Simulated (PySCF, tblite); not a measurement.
# C₅H₈O₂Se: geometry, infrared bands and NMR shifts

What infrared bands and NMR shifts should C₅H₈O₂Se (`C=C1[Se]CO[C@H]1CO`) show?

Computed with tblite 0.8.0 and PySCF 2.14.0, with density-fitted response routines of our own, on a single molecule in the gas phase. Atoms are numbered from 0 throughout.

**1. The starting structure**

16 atoms, charge 0, multiplicity 1; geometry from: force field or distance geometry start.

Bonds of the start (Å): C0–C1 1.33, C1–Se2 1.88, Se2–C3 1.92, C3–O4 1.41, O4–C5 1.41, C5–C6 1.54, C6–O7 1.40, C5–C1 1.51, C0–H8 1.09, C0–H9 1.08, C3–H10 1.12, C3–H11 1.12, C5–H12 1.13, C6–H13 1.11, C6–H14 1.11, O7–H15 0.98.

**2. Geometry optimisation with GFN2-xTB**

The job: settings as JSON, then the geometry in Å.

```
{"job": {"kind": "relax", "xc": "GFN2-xTB", "basis": "xTB"}, "charge": 0, "multiplicity": 1}
C     -1.017500     1.867800    -0.374100
C     -0.792500     0.561100    -0.432400
Se    -1.799300    -0.609700    -1.498300
C     -1.306000    -1.819600    -0.090100
O      0.007200    -1.550700     0.357200
C      0.142600    -0.152400     0.507700
C      1.605900     0.245300     0.246100
O      1.980800    -0.094300    -1.054300
H     -1.765700     2.314200    -1.022600
H     -0.487700     2.507000     0.322000
H     -1.352500    -2.867400    -0.470600
H     -2.019500    -1.740900     0.771500
H     -0.118100     0.115700     1.569200
H      1.741100     1.335200     0.405600
H      2.255400    -0.285600     0.975800
H      2.918300     0.183200    -1.147000
```

On the command line:

```
$ OMP_NUM_THREADS=1 python probes_run.py task.json out
```

The driver reads the jobs from task.json and runs them one after another.

The program printed:

```text
step      E/eV     max force
  0    -708.43846    2.098
  1    -708.53863    0.838
  2    -708.56654    0.459
  3    -708.58017    0.403
  4    -708.59821    0.385
  5    -708.61070    0.306
  6    -708.61656    0.245
  7    -708.62286    0.266
  8    -708.62727    0.173
  9    -708.63026    0.142
 10    -708.63204    0.098
 11    -708.63400    0.119
 12    -708.63656    0.147
 13    -708.63965    0.195
 14    -708.64294    0.198
 15    -708.64620    0.150
 16    -708.64909    0.131
 17    -708.65120    0.096
 18    -708.65286    0.113
 19    -708.65471    0.126
 20    -708.65700    0.167
 21    -708.65945    0.144
 22    -708.66134    0.110
 23    -708.66257    0.101
 24    -708.66373    0.131
 25    -708.66515    0.153
 26    -708.66646    0.104
 27    -708.66729    0.075
 28    -708.66777    0.085
 29    -708.66831    0.092
 30    -708.66901    0.085
 31    -708.66958    0.070
 32    -708.66994    0.038
 33    -708.67021    0.053
 34    -708.67044    0.060
 35    -708.67064    0.047
 36    -708.67079    0.027
 37    -708.67092    0.031
 38    -708.67110    0.053
 39    -708.67135    0.070
 40    -708.67166    0.067
 41    -708.67200    0.050
 42    -708.67236    0.058
 43    -708.67280    0.058
 44    -708.67335    0.059
 45    -708.67395    0.062
 46    -708.67453    0.056
 47    -708.67504    0.050
 48    -708.67550    0.059
 49    -708.67595    0.054
 50    -708.67639    0.052
 51    -708.67680    0.039
 52    -708.67711    0.038
 53    -708.67735    0.037
 54    -708.67762    0.044
 55    -708.67802    0.049
 56    -708.67862    0.074
 57    -708.67941    0.093
 58    -708.68024    0.126
 59    -708.68064    0.100
 60    -708.68126    0.062
 61    -708.68157    0.078
 62    -708.68202    0.047
 63    -708.68251    0.072
 64    -708.68276    0.068
 65    -708.68300    0.038
 66    -708.68314    0.034
 67    -708.68331    0.043
 68    -708.68352    0.070
 69    -708.68381    0.078
 70    -708.68406    0.053
 71    -708.68423    0.022
 72    -708.68434    0.023
 73    -708.68442    0.029
 74    -708.68449    0.023
 75    -708.68457    0.018
 76    -708.68466    0.018
 77    -708.68475    0.031
 78    -708.68483    0.034
 79    -708.68491    0.025
 80    -708.68501    0.027
 81    -708.68516    0.036
 82    -708.68533    0.041
 83    -708.68552    0.058
 84    -708.68575    0.044
 85    -708.68602    0.039
 86    -708.68627    0.028
 87    -708.68643    0.026
 88    -708.68653    0.023
 89    -708.68663    0.019
 90    -708.68672    0.019
 91    -708.68680    0.020
 92    -708.68685    0.019
 93    -708.68691    0.018
 94    -708.68699    0.015
 95    -708.68706    0.017
 96    -708.68711    0.015
 97    -708.68714    0.015
 98    -708.68717    0.012
 99    -708.68719    0.011
100    -708.68721    0.011
101    -708.68722    0.007
```

Relaxation path: (not every step is listed)

```
step  energy from step 0 (eV)  largest force (eV/Å)
   0                   0.0000                2.0982
   1                  -0.1002                0.8378
   2                  -0.1281                0.4591
   3                  -0.1417                0.4027
   4                  -0.1598                0.3854
   5                  -0.1722                0.3061
   6                  -0.1781                0.2451
   7                  -0.1844                0.2656
   8                  -0.1888                0.1727
  16                  -0.2106                0.1306
  24                  -0.2253                0.1312
  32                  -0.2315                0.0375
  40                  -0.2332                0.0669
  48                  -0.2370                0.0593
  56                  -0.2402                0.0739
  64                  -0.2443                0.0677
  72                  -0.2459                0.0234
  80                  -0.2466                0.0267
  88                  -0.2481                0.0234
  96                  -0.2486                0.0153
  97                  -0.2487                0.0154
  98                  -0.2487                0.0117
  99                  -0.2487                0.0112
 100                  -0.2488                0.0111
 101                  -0.2488                0.0073
```

Distances of close pairs at the start and the end, largest changes first:

```
  bond  before (Å)  after (Å)  change (Å)
Se2–C3       1.921      1.996      +0.075
 C3–O4       1.413      1.372      -0.041
C1–Se2       1.876      1.903      +0.027
C3–H10       1.116      1.089      -0.026
C3–H11       1.121      1.101      -0.020
O7–H15       0.982      0.962      -0.020
C5–H12       1.125      1.106      -0.019
C6–H14       1.112      1.098      -0.014
```

The final coordinates are the input of the step that follows.

**3. Infrared spectrum with GFN2-xTB**

The job: settings as JSON, then the geometry in Å.

```
{"job": {"kind": "ir", "xc": "GFN2-xTB", "basis": "xTB"}, "charge": 0, "multiplicity": 1}
C     -0.844629     1.905769    -0.572660
C     -0.855848     0.594905    -0.397378
Se    -2.097979    -0.595423    -1.211020
C     -1.284777    -1.955152     0.003457
O      0.017377    -1.558643     0.174516
C      0.088107    -0.188898     0.496857
C      1.544618     0.254442     0.339652
O      1.841371     0.365921    -1.027468
H     -1.555458     2.388714    -1.220343
H     -0.117037     2.535493    -0.091062
H     -1.303179    -2.943130    -0.454874
H     -1.865945    -1.945027     0.938598
H     -0.222495    -0.039696     1.547976
H      1.684675     1.216266     0.854287
H      2.173014    -0.503148     0.825375
H      2.790587     0.476550    -1.140178
```

The program printed:

```text
mode    cm-1     km/mol
  1      36.1      0.51
  2      87.8      2.05
  3     158.6      4.24
  4     218.4    132.27
  5     257.7     12.74
  6     284.8      2.44
  7     317.3      1.29
  8     352.1      4.11
  9     385.3      1.78
 10     488.7      1.95
 11     564.6      6.28
 12     610.4     11.08
 13     635.9      5.75
 14     712.6     10.87
 15     851.0      9.24
 16     862.9     21.24
 17     875.2     18.06
 18     905.9     30.38
 19     991.9      4.21
 20    1065.7     33.34
 21    1084.7     30.98
 22    1109.9    117.98
 23    1139.0     78.74
 24    1173.9     24.44
 25    1180.1     50.95
 26    1212.1     29.41
 27    1239.0     21.23
 28    1268.2     17.62
 29    1300.1     34.47
 30    1361.5     16.14
 31    1387.9      3.70
 32    1427.4      0.93
 33    1466.5      2.26
 34    1671.2     66.98
 35    2796.5     57.61
 36    2832.0     47.70
 37    2869.1     58.17
 38    2911.3     45.88
 39    2996.5     10.88
 40    3104.6      4.24
 41    3131.9     20.91
 42    3564.5     11.85
```

Which atoms move in the most intense modes:

```
cm⁻¹  km/mol                               atoms
 218   132.3                            H15 82 %
1110   118.0  O4 26 %, C3 23 %, C5 14 %, C1 12 %
1139    78.7           C6 34 %, C5 22 %, O7 20 %
1180    51.0        H15 46 %, H12 23 %, H14 19 %
1671    67.0                    C1 52 %, C0 43 %
2796    57.6                            H12 93 %
2832    47.7                            H11 93 %
2869    58.2                            H13 82 %
```

**4. Shielding tensors: PBE0/pcSseg-1**

Same as in step 3 but for these lines:

```diff
@@ -1,2 +1,2 @@
-{"job": {"kind": "ir", "xc": "GFN2-xTB", "basis": "xTB"}, "charge": 0, "multiplicity": 1}
+{"job": {"kind": "nmr", "xc": "PBE0", "basis": "pcSseg-1"}, "charge": 0, "multiplicity": 1}
 C     -0.844629     1.905769    -0.572660
```

Method: GIAO PBE0/pcSseg-1 NMR shielding, non-relativistic, gas phase.

The program printed:

```text
coarse grid: 63368 points
cycle   1  E = -2746.1906238204  dE =  2.677e-01  |g| = 1.038e+00  |ddm| = 3.887e+00
cycle   2  E = -2746.0505453831  dE =  1.401e-01  |g| = 1.256e+00  |ddm| = 1.701e+00
cycle   3  E = -2746.3149087361  dE = -2.644e-01  |g| = 2.117e-01  |ddm| = 1.252e+00
cycle   4  E = -2746.3226114001  dE = -7.703e-03  |g| = 5.784e-02  |ddm| = 1.984e-01
cycle   5  E = -2746.3231423762  dE = -5.310e-04  |g| = 2.394e-02  |ddm| = 6.774e-02
cycle   6  E = -2746.3232580100  dE = -1.156e-04  |g| = 3.886e-03  |ddm| = 2.100e-02
cycle   7  E = -2746.3232601593  dE = -2.149e-06  |g| = 2.249e-03  |ddm| = 5.286e-03
final grid: 134512 points
cycle   8  E = -2746.3232649403  dE =  2.512e-06  |g| = 3.986e-03  |ddm| = 6.356e-03
cycle   9  E = -2746.3232560853  dE =  8.855e-06  |g| = 7.215e-03  |ddm| = 1.019e-02
cycle  10  E = -2746.3232687140  dE = -1.263e-05  |g| = 3.241e-04  |ddm| = 6.564e-03
cycle  11  E = -2746.3232687357  dE = -2.166e-08  |g| = 4.017e-05  |ddm| = 2.862e-04
cycle  12  E = -2746.3232687360  dE = -3.110e-10  |g| = 1.032e-05  |ddm| = 4.539e-05
converged SCF energy = -2746.3232687360

GIAO shielding tensors (ppm)
atom      isotropic    diamagn.    paramagn.     s11        s22        s33       span
  0 C       75.941     250.137    -174.196    -35.326     93.985    169.162    204.488
  1 C       23.962     259.444    -235.482    -69.441     44.268     97.060    166.501
  2 Se    1314.747    2996.662   -1681.915    800.523   1231.996   1911.721   1111.198
  3 C      108.408     244.440    -136.032     54.849    107.403    162.973    108.123
  4 O      222.694     397.677    -174.984    138.240    210.945    318.897    180.657
  5 C       96.846     244.682    -147.835     66.863     92.930    130.746     63.883
  6 C      119.980     241.557    -121.578    100.893    108.365    150.681     49.788
  7 O      314.610     387.098     -72.488    271.808    278.828    393.195    121.387
  8 H       26.005      29.076      -3.070     22.166     23.860     31.991      9.825
  9 H       26.010      30.806      -4.797     21.512     24.916     31.602     10.090
 10 H       26.187      27.814      -1.627     21.126     24.745     32.691     11.566
 11 H       26.221      28.195      -1.974     19.018     25.817     33.830     14.812
 12 H       27.424      30.548      -3.124     24.239     25.960     32.072      7.833
 13 H       27.474      29.652      -2.178     23.655     26.302     32.467      8.812
 14 H       27.273      28.858      -1.586     23.308     26.647     31.863      8.555
 15 H       31.504      29.944       1.559     21.501     26.961     46.050     24.549
```

It took 1.7 min on 1 thread of Intel Xeon at 2.50GHz, shared host; peak memory 0.88 GiB.

The references, computed at this level on geometries of the same kind, shield at (ppm): ¹H TMS 31.72, ¹³C TMS 186.9, ¹⁷O H2O 336.1, ⁷⁷Se Me2Se 1758. Their shielding less the atom's gives the shift. The references are single molecules in the gas phase, so shifts against H2O, NH3, PH3, H3PO4 or CFCl3 are not on the usual liquid scales and can be off by tens of ppm.

```
atoms                                   environment  σ (ppm)  δ (ppm)
   C1               fully substituted alkene carbon     24.0    163.0
   C0                          terminal =CH2 carbon     75.9    111.0
   C5                    allylic sp3 CH bonded to O     96.8     90.1
   C3                    sp3 CH2 bonded to O and Se    108.4     78.5
   C6                           sp3 CH2 bonded to O    120.0     66.9
   H8            hydrogen on a terminal =CH2 carbon    26.01     5.71
   H9            hydrogen on a terminal =CH2 carbon    26.01     5.71
  H10     hydrogen on an sp3 CH2 bonded to O and Se    26.19     5.53
  H11     hydrogen on an sp3 CH2 bonded to O and Se    26.22     5.50
  H14            hydrogen on an sp3 CH2 bonded to O    27.27     4.44
  H12     hydrogen on an allylic sp3 CH bonded to O    27.42     4.29
  H13            hydrogen on an sp3 CH2 bonded to O    27.47     4.24
  H15                 hydrogen on an alcohol oxygen    31.50     0.21
  Se2  selenium bonded to 2 C, in a 5-membered ring     1315      444
   O4                                  ether oxygen    222.7    113.4
   O7                                alcohol oxygen    314.6     21.5
```

Charges from the same density, by scheme (e):

```
atoms  Mulliken    IAO  Hirshfeld  ESP fit
   C0     -0.03  -0.35      -0.13    -0.63
   C1     -0.40  -0.12      -0.04     0.03
  Se2      0.00   0.14       0.03    -0.07
   C3      0.02  -0.15      -0.01    -0.16
   O4     -0.46  -0.36      -0.13    -0.28
   C5      0.13   0.08       0.04     0.14
   C6      0.09  -0.04       0.00     0.05
   O7     -0.43  -0.54      -0.22    -0.52
```

Mayer bond orders: C0–C1 1.93, C1–Se2 1.06, Se2–C3 0.97, C3–O4 0.98, O4–C5 0.89, C5–C6 1.02, C6–O7 1.00, C5–C1 0.92.

Ring of atoms C1, Se2, C3, O4, C5: NICS(0) -8.0, NICS(1) -4.0, NICS(1)zz -4.1 ppm (means of both faces).

**5. Outcome**

| quantity | value |
| --- | --- |
| strongest single infrared mode (GFN2-xTB) | 218 cm⁻¹, 132 km/mol |
| zero-point energy (GFN2-xTB) | 75.6 kcal/mol |
| ¹³C shifts against TMS (PBE0/pcSseg-1) | 163.0, 111.0, 90.1, 78.5, 66.9 ppm |
| ¹H shifts against TMS (PBE0/pcSseg-1) | 5.71, 5.71, 5.53, 5.50, 4.44, 4.29, 4.24, 0.21 ppm |
| ⁷⁷Se shifts against Me2Se (PBE0/pcSseg-1) | 444 ppm |
| ¹⁷O shifts against H2O (PBE0/pcSseg-1) | 113.4, 21.5 ppm |

**Reading.** Over 101 steps the energy fell by 0.249 eV; of the close pairs, Se2–C3 changed most, 1.921 to 1.996 Å. All 42 modes are real, so the xTB geometry is a minimum. The strongest single mode, at 218 cm⁻¹, moves mainly H15. Unscaled tight-binding wavenumbers are off by several per cent, some by more. Its intensities can rank the bands wrongly. C1 (fully substituted alkene carbon) lies farthest downfield among carbon, at 163.0 ppm; the olefinic region. At PBE0/pcSseg-1: Shielding is most anisotropic at Se2 (span 1111 ppm, paramagnetic term -1682 ppm). Spin-orbit coupling is left out, which matters for shieldings and couplings at and beside the heavy atoms.
